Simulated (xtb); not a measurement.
# GFN1-xTB run of MoHClO3 (SMILES [O]=[Mo](=[O])([OH])[Cl])

What is the vertical singlet–triplet gap of MoHClO3 at GFN1-xTB? 

The calculation is run with xtb 6.7.1.

3 further runs of the same task are left out: 3 set aside as unsound or not needed.

## Step 1: The structure to begin with

MoHClO3 has 6 atoms, charge 0, and is taken as a singlet. As SMILES, `[O]=[Mo](=[O])([OH])[Cl]`. The shape is that of a PBE0-D4/def2-TZVP optimisation. This is one conformer, not always the lowest.

Bond lengths: O1–Mo2 1.669 Å, Mo2–O3 1.669 Å, Mo2–O4 1.860 Å, Mo2–Cl5 2.254 Å, O4–H6 0.962 Å. Angles: O1–Mo2–O3 108.0°, O1–Mo2–O4 109.0°, O1–Mo2–Cl5 109.7°, O3–Mo2–O4 110.3°, O3–Mo2–Cl5 109.1°, O4–Mo2–Cl5 110.6°, Mo2–O4–H6 124.3°.

## Step 2: Energy and forces at GFN1-xTB

The input, mol.coord:

```
$coord
      2.416581768171     -1.967771813573      1.994605924543  o
      0.570508317025     -0.555201535415     -0.136627198810  mo
     -1.222841775245     -2.768070827352     -1.491938775392  o
     -1.445073567501      1.822451874589      1.487970350530  o
      2.981987824659      1.304666916442     -3.115780434283  cl
     -3.221416124650      2.042982913333      1.174653759067  h
$end
```

Launch:

```bash
$ xtb mol.coord --grad --gfn 1 --json --parallel 1 | tee out.txt
```

Log:

```text
* xtb version 6.7.1
[...]
          :  # basis functions                  34          :
[...]
          :  # electrons                        32          :
[...]
          :  Hamiltonian                  GFN1-xTB          :
[...]
          :  net charge                          0          :
          :  unpaired electrons                  0          :
[...]
   *** convergence criteria satisfied after 11 iterations ***
[...]
         ::                     SUMMARY                     ::
         :::::::::::::::::::::::::::::::::::::::::::::::::::::
         :: total energy             -21.122543858631 Eh    ::
         :: gradient norm              0.054785306384 Eh/a0 ::
         :: HOMO-LUMO gap              5.073697992779 eV    ::
         ::.................................................::
         :: SCC energy               -21.214416067764 Eh    ::
         :: -> electrostatic           0.281851537455 Eh    ::
         :: repulsion energy           0.094156892540 Eh    ::
         :: dispersion energy         -0.002284683407 Eh    ::
         :: halogen bond corr.         0.000000000000 Eh    ::
         :: add. restraining           0.000000000000 Eh    ::
         :: total charge               0.000000000000 e     ::
         :::::::::::::::::::::::::::::::::::::::::::::::::::::
[...]
        16        2.0000           -0.4983875             -13.5618 (HOMO)
        17                         -0.3119325              -8.4881 (LUMO)
[...]
     #   Z sym  total        # sym  WBO       # sym  WBO       # sym  WBO
 ---------------------------------------------------------------------------
     1   8 o    2.194 --     2 mo   1.993
     2  42 mo   6.177 --     1 o    1.993     3 o    1.993     5 cl   1.095
                             4 o    1.067
     3   8 o    2.175 --     2 mo   1.993
     4   8 o    2.002 --     2 mo   1.067     6 h    0.812
     5  17 cl   1.227 --     2 mo   1.095
     6   1 h    0.854 --     4 o    0.812
 ---------------------------------------------------------------------------
[...]
          | TOTAL ENERGY              -21.122543858631 Eh   |
          | GRADIENT NORM               0.054785306384 Eh/α |
          | HOMO-LUMO GAP               5.073697992779 eV   |
           -------------------------------------------------
[...]
```

Standard error:

```text
normal termination of xtb
```

Wall time 0.03 s (1 thread of Intel Xeon Platinum 8488C (Sapphire Rapids), shared host).

## Step 3: The triplet, same level

The input, .CHRG:

```
0
```

The input, .UHF:

```
2
```

The input, geom.xyz:

```xyz
6

O      1.278800    -1.041300     1.055500
Mo     0.301900    -0.293800    -0.072300
O     -0.647100    -1.464800    -0.789500
O     -0.764700     0.964400     0.787400
Cl     1.578000     0.690400    -1.648800
H     -1.704700     1.081100     0.621600
```

Launch:

```bash
$ xtb geom.xyz --gfn 1 --grad --parallel 1 | tee run.log
```

Log:

```text
* xtb version 6.7.1
[...]
          :  # basis functions                  34          :
[...]
          :  # electrons                        32          :
[...]
          :  Hamiltonian                  GFN1-xTB          :
[...]
          :  net charge                          0          :
          :  unpaired electrons                  2          :
[...]
   *** convergence criteria satisfied after 16 iterations ***
[...]
         ::                     SUMMARY                     ::
         :::::::::::::::::::::::::::::::::::::::::::::::::::::
         :: total energy             -20.923120732212 Eh    ::
         :: gradient norm              0.072962476855 Eh/a0 ::
         :: HOMO-LUMO gap              0.391020370732 eV    ::
         ::.................................................::
         :: SCC energy               -21.014992941348 Eh    ::
         :: -> electrostatic           0.240059405080 Eh    ::
         :: repulsion energy           0.094156892543 Eh    ::
         :: dispersion energy         -0.002284683407 Eh    ::
         :: halogen bond corr.         0.000000000000 Eh    ::
         :: add. restraining           0.000000000000 Eh    ::
         :: total charge              -0.000000000000 e     ::
         :::::::::::::::::::::::::::::::::::::::::::::::::::::
[...]
        17        0.9995           -0.2978302              -8.1044 (HOMO)
        18        0.0005           -0.2834605              -7.7134 (LUMO)
[...]
     #   Z sym  total        # sym  WBO       # sym  WBO       # sym  WBO
 ---------------------------------------------------------------------------
     1   8 O    2.060 --     2 Mo   1.699     5 Cl   0.182     3 O    0.129
     2  42 Mo   5.402 --     3 O    1.731     1 O    1.699     4 O    0.998
                             5 Cl   0.940
     3   8 O    2.076 --     2 Mo   1.731     5 Cl   0.176     1 O    0.129
     4   8 O    1.926 --     2 Mo   0.998     6 H    0.816
     5  17 Cl   1.330 --     2 Mo   0.940     1 O    0.182     3 O    0.176
     6   1 H    0.860 --     4 O    0.816
 ---------------------------------------------------------------------------
[...]
          | TOTAL ENERGY              -20.923120732212 Eh   |
          | GRADIENT NORM               0.072962476855 Eh/α |
          | HOMO-LUMO GAP               0.391020370732 eV   |
           -------------------------------------------------
[...]
```

Standard error:

```text
normal termination of xtb
```

Wall time 0.034 s (1 thread of Intel Xeon Platinum 8488C (Sapphire Rapids), shared host).

## Step 4: Summary of results

At GFN1-xTB:

```
                                        quantity         value
                           singlet: total energy  -21.12254 Eh
                          singlet: dipole moment        5.89 D
                            singlet: HOMO energy     -13.56 eV
                            singlet: LUMO energy      -8.49 eV
                          singlet: HOMO–LUMO gap       5.07 eV
                      singlet: dispersion energy  -6.00 kJ/mol
               singlet: largest force on an atom    2.154 eV/Å
                           triplet: total energy  -20.92312 Eh
                          triplet: dipole moment        4.41 D
            triplet: HOMO energy (partly filled)      -8.10 eV
                            triplet: LUMO energy      -7.71 eV
                      triplet: dispersion energy  -6.00 kJ/mol
               triplet: largest force on an atom    2.294 eV/Å
vertical energy of the triplet above the singlet      5.427 eV
```

The method runs without spin polarisation, so open shells lack the exchange term that lowers high spin: such gaps come out too high and can have the wrong sign. The largest force (singlet) is 2.15 eV/Å: the shape isn't a stationary point for this species at this level. At this shape the triplet lies 5.43 eV (125 kcal/mol) above the singlet. Mulliken charges (singlet) run from -0.70 on O4 to +1.92 on Mo2.
